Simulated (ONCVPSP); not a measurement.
# Cerium: generating and testing an ONCV potential

Task: generate the file, and judge it by its errors in other configurations, its logarithmic derivatives, its ghosts and its cutoff.

Program: ONCVPSP 4.0.1.1 (patched build). Reference atom: LDA (Perdew-Wang 92), scalar-relativistic, spherical and spin-unpolarised. All values are calculated.

## Step 1: The atom and the settings

Typed settings, in words:

- element: cerium (Ce, Z = 58)
- type: optimised norm-conserving Vanderbilt (ONCV)
- frozen core: [Kr] 4d10
- valence charge: 12
- reference configuration: 4f1 5s2 5p6 5d1 6s2
- partial waves: 5s+6s: rc 2.75 bohr, ncon 4, nbas 7, qcut 3.6 1/bohr, 2 projectors; 5p: rc 2.70 bohr, ncon 3, nbas 6, qcut 3 1/bohr, 2 projectors, debl 3.8 Ha; 5d: rc 2.75 bohr, ncon 4, nbas 7, qcut 2.2 1/bohr, 2 projectors, debl 0.7 Ha; 4f: rc 1.65 bohr, ncon 3, nbas 8, qcut 8 1/bohr, 2 projectors, debl 2.2 Ha
- local potential: polynomial inside 1.60 bohr (lpopt 5, dvloc0 2 Ha)
- core correction: Teter function, fcfact 3.25, rcfact 1.2

An earlier all-electron run gives the scale for the radii.

All-electron outer shells of the reference configuration (LDA (PZ), scalar-relativistic, ld1.x):

```
shell  level (eV)  outermost node (bohr)  outermost maximum (bohr)
   4d     -110.44                   0.31                      0.66
   5s      -40.72                   0.75                      1.37
   5p      -23.30                   0.81                      1.53
   4f       -5.61                      –                      0.71
   6s       -3.89                   1.81                      3.68
   5d       -3.18                   0.92                      2.18
   6p       -1.41                   2.15                      4.90
```

## Step 2: Generation

File Ce.dat:

```
# ATOM AND REFERENCE CONFIGURATION
# atsym  z   nc   nv     iexc    psfile
  Ce 58.00    9    5  -001012      upf
#
#   n    l    f
    1    0    2.00
    2    0    2.00
    2    1    6.00
    3    0    2.00
    3    1    6.00
    3    2   10.00
    4    0    2.00
    4    1    6.00
    4    2   10.00
    4    3    1.00
    5    0    2.00
    5    1    6.00
    5    2    1.00
    6    0    2.00
#
# PSEUDOPOTENTIAL AND OPTIMIZATION
# lmax
    3
#
#   l,   rc,      ep,       ncon, nbas, qcut
    0    2.75    0.00    4    7    3.60
    1    2.70    0.00    3    6    3.00
    2    2.75    0.00    4    7    2.20
    3    1.65    0.00    3    8    8.00
#
# LOCAL POTENTIAL
# lloc, lpopt,  rc(5),   dvloc0
    4    5    1.60    2.00
#
# VANDERBILT-KLEINMAN-BYLANDER PROJECTORs
# l, nproj, debl
    0    2    3.30
    1    2    3.80
    2    2    0.70
    3    2    2.20
#
# MODEL CORE CHARGE
# icmod, fcfact, rcfact
    3    3.25    1.20
#
# LOG DERIVATIVE ANALYSIS
# epsh1, epsh2, depsh
   -3.00    5.00    0.02
#
# OUTPUT GRID
# rlmax, drl
    6.00    0.01
#
# TEST CONFIGURATIONS
# ncnf
    4
# nvcnf
#   n    l    f
    5
    4    3    1.00
    5    0    2.00
    5    1    6.00
    5    2    1.00
    6    0    1.00
#
    5
    4    3    1.00
    5    0    2.00
    5    1    6.00
    5    2    1.00
    6    0    0.00
#
    5
    4    3    1.00
    5    0    2.00
    5    1    6.00
    5    2    0.00
    6    0    0.00
#
    5
    4    3    0.00
    5    0    2.00
    5    1    6.00
    5    2    1.00
    6    0    2.00
#
```

Command:

```
$ oncvpsp.x < Ce.dat > Ce.out
```

What the program wrote to Ce.out (without the consistency checks and plot data):

```text
ONCVPSP  (Optimized Norm-Conservinng Vanderbilt PSeudopotential)
scalar-relativistic version 4.0.1.1, modified

#   n    l    f        energy (Ha)
    1    0    2.00    -1.4784209E+03
    2    0    2.00    -2.3675652E+02
    2    1    6.00    -2.1214436E+02
    3    0    2.00    -5.0964368E+01
    3    1    6.00    -4.3136207E+01
    3    2   10.00    -3.1987033E+01
    4    0    2.00    -1.0297971E+01
    4    1    6.00    -7.7403921E+00
    4    2   10.00    -4.0585227E+00
    4    3    1.00    -2.0629461E-01
    5    0    2.00    -1.4967710E+00
    5    1    6.00    -8.5635994E-01
    5    2    1.00    -1.1686075E-01
    6    0    2.00    -1.4262584E-01

Reference configufation results
  iterations    27
  all-electron total energy (Ha)   -8.85388671D+03

Begin loop to  construct optimized pseudo wave functions
and semi-local pseudopoentials for all angular momenta

Calculating optimized projector #   1

 for l=   0

    Fraction of norm inside rc  0.980835
    Optimizing pswf for qcut=   3.60 a_B^-1,  ecut=   6.48 Ha
    Residual kinetic energy error=  4.90D-05 Ha

    Energy error per electron        Cutoff
         Ha          eV             Ha
         0.01000     0.27211        2.12
         0.00100     0.02721        2.96
         0.00010     0.00272        5.77
         0.00001     0.00027       15.17

Calculating optimized projector #   2

 for l=   0

    Fraction of norm inside rc  0.119728
    Optimizing pswf for qcut=   3.60 a_B^-1,  ecut=   6.48 Ha
    Residual kinetic energy error=  1.70D-04 Ha

    Energy error per electron        Cutoff
         Ha          eV             Ha
         0.01000     0.27211        1.81
         0.00100     0.02721        4.18
         0.00010     0.00272        7.66
         0.00001     0.00027       20.31

   Wellstate for l =  1  n =  8
     eigenvalue =   2.9436
     asymptotic potential =   3.4436
     half-point radius =  4.3509

Calculating optimized projector #   1

 for l=   1

    Fraction of norm inside rc  0.925193
    Optimizing pswf for qcut=   3.00 a_B^-1,  ecut=   4.50 Ha
    Residual kinetic energy error=  2.01D-03 Ha

    Energy error per electron        Cutoff
         Ha          eV             Ha
         0.01000     0.27211        3.64
         0.00100     0.02721        5.74
         0.00010     0.00272       14.27
         0.00001     0.00027       24.06

Calculating optimized projector #   2

 for l=   1

    Fraction of norm inside rc  0.177519
    Optimizing pswf for qcut=   3.00 a_B^-1,  ecut=   4.50 Ha
    Residual kinetic energy error=  1.86D-01 Ha

    Energy error per electron        Cutoff
         Ha          eV             Ha
         0.01000     0.27211        5.90
         0.00100     0.02721        9.09
         0.00010     0.00272       18.52
         0.00001     0.00027       22.43

   Wellstate for l =  2  n =  6
     eigenvalue =   0.5831
     asymptotic potential =   1.0831
     half-point radius =  4.7755

Calculating optimized projector #   1

 for l=   2

    Fraction of norm inside rc  0.523059
    Optimizing pswf for qcut=   2.20 a_B^-1,  ecut=   2.42 Ha
    Residual kinetic energy error=  8.63D-02 Ha

    Energy error per electron        Cutoff
         Ha          eV             Ha
         0.01000     0.27211        4.45
         0.00100     0.02721       18.59
         0.00010     0.00272       22.62
         0.00001     0.00027       28.62

Calculating optimized projector #   2

 for l=   2

    Fraction of norm inside rc  0.247323
    Optimizing pswf for qcut=   2.20 a_B^-1,  ecut=   2.42 Ha
    Residual kinetic energy error=  2.09D-01 Ha

    Energy error per electron        Cutoff
         Ha          eV             Ha
         0.01000     0.27211        4.67
         0.00100     0.02721       14.08
         0.00010     0.00272       29.33
         0.00001     0.00027       34.95

   Wellstate for l =  3  n =  6
     eigenvalue =   1.9937
     asymptotic potential =   2.4937
     half-point radius =  3.7737

Calculating optimized projector #   1

 for l=   3

    Fraction of norm inside rc  0.847442
    Optimizing pswf for qcut=   8.00 a_B^-1,  ecut=  32.03 Ha
    Residual kinetic energy error=  2.08D-03 Ha

    Energy error per electron        Cutoff
         Ha          eV             Ha
         0.01000     0.27211       28.82
         0.00100     0.02721       48.06
         0.00010     0.00272      141.41

Calculating optimized projector #   2

 for l=   3

    Fraction of norm inside rc  0.118387
    Optimizing pswf for qcut=   8.00 a_B^-1,  ecut=  32.03 Ha
    Residual kinetic energy error=  8.32D-03 Ha

    Energy error per electron        Cutoff
         Ha          eV             Ha
         0.01000     0.27211       31.51
         0.00100     0.02721       90.77
         0.00010     0.00272      161.50

Construct Vanderbilt / Kleinmman-Bylander projectors

B matrix Hermiticity error, ll=   0
   1   2    9.4864E-05

  Orthonormal projector coefficients  4.4258E+00  8.2793E-01

B matrix Hermiticity error, ll=   1
   1   2    2.9266E-04

  Orthonormal projector coefficients  4.1777E+00  9.8856E-01

B matrix Hermiticity error, ll=   2
   1   2    4.5033E-05

  Orthonormal projector coefficients -6.6621E+00  2.5344E+00

B matrix Hermiticity error, ll=   3
   1   2   -2.8965E-04

  Orthonormal projector coefficients -1.0231E+01 -4.4533E+00

Model core correction analysis
  based on d2Exc/dn_idn_j

d2excae - all-electron derivatives

   -1.784130D-02   -1.348967D-02   -1.075328D-02   -4.549000D-03
   -1.677750D-03
   -1.348938D-02   -2.342849D-02   -2.085070D-02   -9.117405D-03
   -2.005365D-03
   -1.075304D-02   -2.085072D-02   -2.080645D-02   -1.209937D-02
   -3.260053D-03
   -4.548824D-03   -9.117393D-03   -1.209921D-02   -1.609092D-02
   -1.292766D-02
   -1.677573D-03   -2.005321D-03   -3.259740D-03   -1.292417D-02
   -2.113628D-02

d2excps - pseudofunction derivatives with no core correction

   -5.816191D-02   -3.849825D-02   -2.412124D-02   -6.090383D-03
   -3.622245D-03
   -3.850315D-02   -3.534416D-02   -2.421591D-02   -9.048510D-03
   -3.279372D-03
   -2.412463D-02   -2.421646D-02   -2.412335D-02   -1.322893D-02
   -3.548912D-03
   -6.090621D-03   -9.048485D-03   -1.322885D-02   -1.693732D-02
   -1.292880D-02
   -3.622776D-03   -3.279749D-03   -3.548612D-03   -1.292531D-02
   -2.126636D-02

rms 2nd derivative error    1.171159E-02

rmatch, rhocmatch    1.1517    4.2784

Teter function model core charge with specified parameters

d2excps - pseudofunction derivatives with core correction

   -4.301667D-02   -2.890554D-02   -1.977280D-02   -5.620115D-03
   -2.774945D-03
   -2.890695D-02   -2.611340D-02   -2.108908D-02   -8.692818D-03
   -2.397540D-03
   -1.977364D-02   -2.108897D-02   -2.248666D-02   -1.297069D-02
   -3.296316D-03
   -5.620084D-03   -8.692718D-03   -1.297057D-02   -1.687785D-02
   -1.290655D-02
   -2.774944D-03   -2.397505D-03   -3.296004D-03   -1.290306D-02
   -2.117800D-02

rms 2nd derivative error    7.182012E-03

Pseudoatom total energy  -39.192094

Diagnostic tests using Vanderbilt-Kleinman-Bylander pseudopotentials
  1 or more projectors used as specified by nproj input data

   l    rcore       rmatch      e in        delta e   norm test  slope test

   0   2.7584376   2.8421897  -1.4967710   0.0000005   1.0001058   1.0000963
   0   2.7584376   2.8421897  -0.1426258   0.0000005   1.0000165   1.0000134

   1   2.7093756   2.7916381  -0.8563599  -0.0000215   1.0000100   0.9999916
   1   2.7093756   2.7916381   2.9436401   0.0000001   1.0001918   1.0001918

   2   2.7584376   2.8421897  -0.1168608  -0.0000001   1.0000306   1.0000307
   2   2.7584376   2.8421897   0.5831392  -0.0000004   1.0001330   1.0001330

   3   1.6589557   1.7093252  -0.2062946  -0.0002477   0.9998647   0.9995307
   3   1.6589557   1.7093252   1.9937054  -0.0011816   1.0005370   1.0005370

 Testing for bound ghosts
   n   l    E NL Schr. Eq   E Basis Diag.   E Cutoff

   1   0       -1.496770       -1.496756     25.16
   2   0       -0.142625       -0.134668     25.16

   2   1       -0.856381       -0.856329     21.29

   3   2       -0.116861       -0.115114     33.86

   4   3       -0.206542       -0.205222    141.37

 Testing for highly-localized positive-energy ghosts
       l    <radius>/rc     E Basis Diag.   E Cutoff

       0        0.757125        1.770222     25.16  WARNING - GHOST(+)

       2        0.793688        7.004571     33.86  WARNING - GHOST(+)

Test configuration 0

   n   l     f        eae           eps        diff
   1   0  2.0000-1478.42092965
   2   0  2.0000 -236.75651738
   2   1  6.0000 -212.14435641
   3   0  2.0000  -50.96436768
   3   1  6.0000  -43.13620686
   3   2 10.0000  -31.98703324
   4   0  2.0000  -10.29797145
   4   1  6.0000   -7.74039210
   4   2 10.0000   -4.05852269
   4   3  1.0000   -0.20629461   -0.20654229   -2.48D-04
   5   0  2.0000   -1.49677099   -1.49677046    5.27D-07
   5   1  6.0000   -0.85635994   -0.85638148   -2.15D-05
   5   2  1.0000   -0.11686075   -0.11686088   -1.32D-07
   6   0  2.0000   -0.14262584   -0.14262536    4.73D-07

    Total energies and differences
      AE_ref= -8.85388671D+03  AE_tst= -8.85388671D+03  dif=  0.00D+00
      PS_ref= -3.91920945D+01  PS_tst= -3.91920945D+01  dif= -2.13D-13
      PSP excitation error=  2.13D-13

Test configuration 1

   n   l     f        eae           eps        diff
   1   0  2.0000-1478.64279825
   2   0  2.0000 -236.97752618
   2   1  6.0000 -212.36541211
   3   0  2.0000  -51.18521955
   3   1  6.0000  -43.35706113
   3   2 10.0000  -32.20786842
   4   0  2.0000  -10.51867157
   4   1  6.0000   -7.96107063
   4   2 10.0000   -4.27912661
   4   3  1.0000   -0.42611585   -0.42754002   -1.42D-03
   5   0  2.0000   -1.71645617   -1.71771969   -1.26D-03
   5   1  6.0000   -1.07510481   -1.07541334   -3.09D-04
   5   2  1.0000   -0.32152603   -0.32141053    1.15D-04
   6   0  1.0000   -0.32146457   -0.32156301   -9.84D-05

    Total energies and differences
      AE_ref= -8.85388671D+03  AE_tst= -8.85365647D+03  dif=  2.30D-01
      PS_ref= -3.91920945D+01  PS_tst= -3.89617743D+01  dif=  2.30D-01
      PSP excitation error= -7.92D-05

Test configuration 2

   n   l     f        eae           eps        diff
   1   0  2.0000-1478.90121945
   2   0  2.0000 -237.23467297
   2   1  6.0000 -212.62262673
   3   0  2.0000  -51.44197493
   3   1  6.0000  -43.61382067
   3   2 10.0000  -32.46462571
   4   0  2.0000  -10.77499307
   4   1  6.0000   -8.21733889
   4   2 10.0000   -4.53524333
   4   3  1.0000   -0.68057894   -0.68395857   -3.38D-03
   5   0  2.0000   -1.97023903   -1.97373817   -3.50D-03
   5   1  6.0000   -1.32661440   -1.32750749   -8.93D-04
   5   2  1.0000   -0.55224299   -0.55201269    2.30D-04

    Total energies and differences
      AE_ref= -8.85388671D+03  AE_tst= -8.85323969D+03  dif=  6.47D-01
      PS_ref= -3.91920945D+01  PS_tst= -3.85446874D+01  dif=  6.47D-01
      PSP excitation error= -3.93D-04

Test configuration 3

   n   l     f        eae           eps        diff
   1   0  2.0000-1479.29555033
   2   0  2.0000 -237.63236446
   2   1  6.0000 -213.02016263
   3   0  2.0000  -51.83651072
   3   1  6.0000  -44.00837824
   3   2 10.0000  -32.85984469
   4   0  2.0000  -11.16667117
   4   1  6.0000   -8.60882629
   4   2 10.0000   -4.92643554
   4   3  1.0000   -1.06519900   -1.06216504    3.03D-03
   5   0  2.0000   -2.34853490   -2.34801539    5.20D-04
   5   1  6.0000   -1.69402310   -1.69226783    1.76D-03

    Total energies and differences
      AE_ref= -8.85388671D+03  AE_tst= -8.85252917D+03  dif=  1.36D+00
      PS_ref= -3.91920945D+01  PS_tst= -3.78348721D+01  dif=  1.36D+00
      PSP excitation error=  3.13D-04

Test configuration 4

   n   l     f        eae           eps        diff
   1   0  2.0000-1479.00819448
   2   0  2.0000 -237.37515360
   2   1  6.0000 -212.75799886
   3   0  2.0000  -51.62949395
   3   1  6.0000  -43.80016082
   3   2 10.0000  -32.64672782
   4   0  2.0000  -10.92548362
   4   1  6.0000   -8.35836016
   4   2 10.0000   -4.65903129
   5   0  2.0000   -1.92860598   -1.94011008   -1.15D-02
   5   1  6.0000   -1.25400532   -1.24956810    4.44D-03
   5   2  1.0000   -0.42499025   -0.41748373    7.51D-03
   6   0  2.0000   -0.37083489   -0.37170542   -8.71D-04

    Total energies and differences
      AE_ref= -8.85388671D+03  AE_tst= -8.85341972D+03  dif=  4.67D-01
      PS_ref= -3.91920945D+01  PS_tst= -3.87558914D+01  dif=  4.36D-01
      PSP excitation error=  3.08D-02
```

Wall time 4.9 s (1 thread of AMD EPYC 9R45, shared host).

All-electron and pseudo partial waves u(r) = r·R(r), from the program's wave files:

```
r (bohr)    5p AE   5p PS    5d AE   5d PS
   0.138   0.1625  0.0165   0.1721  0.0010
   0.275   0.1554  0.0638   0.0418  0.0071
   0.413  -0.3169  0.1384  -0.1888  0.0217
   0.550  -0.4544  0.2328  -0.2757  0.0454
   0.688  -0.2686  0.3404  -0.2255  0.0778
   0.825   0.0437  0.4517  -0.1025  0.1187
   0.963   0.3519  0.5601   0.0447  0.1704
   1.100   0.5924  0.6570   0.1857  0.2344
   1.238   0.7550  0.7376   0.3094  0.3119
   1.375   0.8444  0.7960   0.4094  0.3973
   1.513   0.8765  0.8297   0.4871  0.4829
   1.650   0.8665  0.8367   0.5436  0.5562
   1.788   0.8279  0.8180   0.5827  0.6090
   1.925   0.7720  0.7767   0.6067  0.6371
   2.062   0.7067  0.7181   0.6190  0.6441
   2.200   0.6373  0.6483   0.6219  0.6373
   2.338   0.5682  0.5750   0.6176  0.6241
   2.475   0.5026  0.5050   0.6079  0.6095
   2.613   0.4410  0.4412   0.5939  0.5941
   2.750   0.3851  0.3850   0.5772  0.5772
   2.888   0.3343  0.3343   0.5583  0.5583
   3.025   0.2893  0.2893   0.5383  0.5382
   3.162   0.2496  0.2496   0.5173  0.5173
   3.300   0.2145  0.2145   0.4959  0.4959
   3.438   0.1838  0.1838   0.4743  0.4743
   3.575   0.1574  0.1574   0.4530  0.4529
```

Densities times 4π (e/bohr³); a dash where the program caps the true core:

```
r (bohr)  pseudo valence  true core  model core
   0.138           2.503          –       13.47
   0.413           3.059          –       10.46
   0.688           4.409          –       6.226
   0.963           4.828       14.5       2.756
   1.238           3.726      2.417      0.8545
   1.513           2.629     0.3871      0.1632
   1.788           1.743     0.0627     0.01327
   2.062           1.016    0.01046    5.71e-06
   2.338          0.5435   0.001761   0.0002834
   2.613          0.3012  0.0003038   3.388e-05
   2.888          0.1846  5.333e-05   7.474e-06
   3.162          0.1239  9.511e-06   8.958e-06
   3.438         0.08891  1.737e-06   1.862e-08
```

## Step 3: The configuration tests of the same run

Excitation and ionisation energies from 4f1 5s2 5p6 5d1 6s2, with the error of the potential.

```tsv
valence configuration	charge	ΔE all-electron (eV)	error AE − PS (meV)
4f1 5s2 5p6 5d1 6s1	+1	6.265	-2.2
4f1 5s2 5p6 5d1 6s0	+2	17.606	-11
4f1 5s2 5p6 5d0 6s0	+3	36.940	+8.5
4f0 5s2 5p6 5d1 6s2	+1	12.708	+838
```

## Step 4: Scattering by logarithmic derivatives

Taken from the files of the generation run. The phase is arctan(r·R′/R) of the radial function R, unwrapped, with energies in Ha. A pole is an energy at which the radial function vanishes at the test radius. The pseudo phase is shifted by a multiple of π to meet the all-electron one at the reference energy. Levels narrower than the energy grid can be missing from the poles. The last column is the largest difference on the grid between −0.5 and +0.5 Ha.

| channel | radius (bohr) | reference (Ha) | poles AE | poles PS | window around the reference with phases within 0.05 rad (Ha) | largest difference near zero (rad) |
| --- | --- | --- | --- | --- | --- | --- |
| s | 2.79 | -0.14 | -1.42, 1.88 | -1.42, 1.47, 2.37 | below 1.4 | 0.004 |
| p | 2.74 | -0.86 | -0.66, 2.73 | -0.66, 2.73 | below 4.4 | 0.006 |
| d | 2.79 | -0.12 | 0.44, 3.75 | 0.44, 3.62 | below 4.4 | 0.000 |
| f | 1.68 | -0.21 | 0.20 | 0.20 | the whole range | 0.001 |

Phases (rad) along the scan:

```
E (Ha)    p AE    p PS    s AE     s PS
 -2.98   1.371   1.371   1.367    1.367
 -2.54   1.343   1.343   1.333    1.333
 -2.10   1.297   1.297   1.264    1.263
 -1.66   1.202   1.202   0.659    0.658
 -1.22   0.762   0.761  -1.740   -1.740
 -0.78  -1.445  -1.445  -1.918   -1.918
 -0.34  -1.747  -1.748  -2.233   -2.234
  0.10  -1.977  -1.980  -3.418   -3.419
  0.54  -2.679  -2.693  -4.314   -4.319
  0.98  -4.088  -4.096  -4.544   -4.556
  1.42  -4.462  -4.464  -4.645   -4.690
  1.86  -4.592  -4.592  -4.710   -7.696
  2.30  -4.662  -4.663  -4.766   -7.843
  2.74  -4.713  -4.713  -4.831   -7.901
  3.18  -4.760  -4.760  -4.939   -7.960
  3.62  -4.813  -4.814  -5.272   -8.053
  4.06  -4.897  -4.905  -6.971   -8.310
  4.50  -5.108  -5.178  -7.565   -9.888
  4.94  -6.373  -7.010  -7.701  -10.691
```

## Step 5: Convergence and ghost test

From the same output: the cutoffs (Ha) at which the residual kinetic energy of the hardest occupied pseudo-wave falls to 1 and 0.1 mHa per electron are 48 Ha and 141 Ha.

The program's own ghost test: no bound ghost flagged; GHOST(+) flagged for s at 48.2 eV, d at 190.6 eV.

Cutoff (Ha) at which the first wave of each channel reaches a given error (Ha per electron):

```
  error    s     p     d      f
1.0e-02  2.1   3.6   4.4   28.8
3.2e-03  2.5   4.2  10.9   31.2
1.0e-03  3.0   5.7  18.6   48.1
3.2e-04  4.7  10.6  21.1  104.6
1.0e-04  5.8  14.3  22.6  141.4
```

## Step 6: Results

| quantity | value |
| --- | --- |
| cutoffs for 1 and 0.1 mHa per electron, occupied waves | 48 Ha and 141 Ha |
| bound ghosts | none found |
| GHOST(+) flags | s at 48 eV, d at 191 eV |
| largest test error (AE − PS) | +838 meV, for 4f0 5s2 5p6 5d1 6s2 |
| largest phase difference near zero energy, channels read | 0.006 rad |
| rms error of d²Exc/dn², without and with the model core | 11.71 and 7.18 mHa |

**Reading.** By total energies transferability is poor: the largest error is 838 meV on 12.7 eV, for 4f0 5s2 5p6 5d1 6s2. By its cutoff, 48 Ha for the looser tolerance, it is hard. The tighter tolerance needs 141 Ha, and converged work needs a cutoff nearer that. At the looser tolerance the 4f wave is the slowest; 5d needs 19 Ha. It is free of bound ghosts as far as tested. Near zero energy the phases of the channels with partial waves agree within 0.006 rad. The program also flags highly localised states, GHOST(+) (s, d).
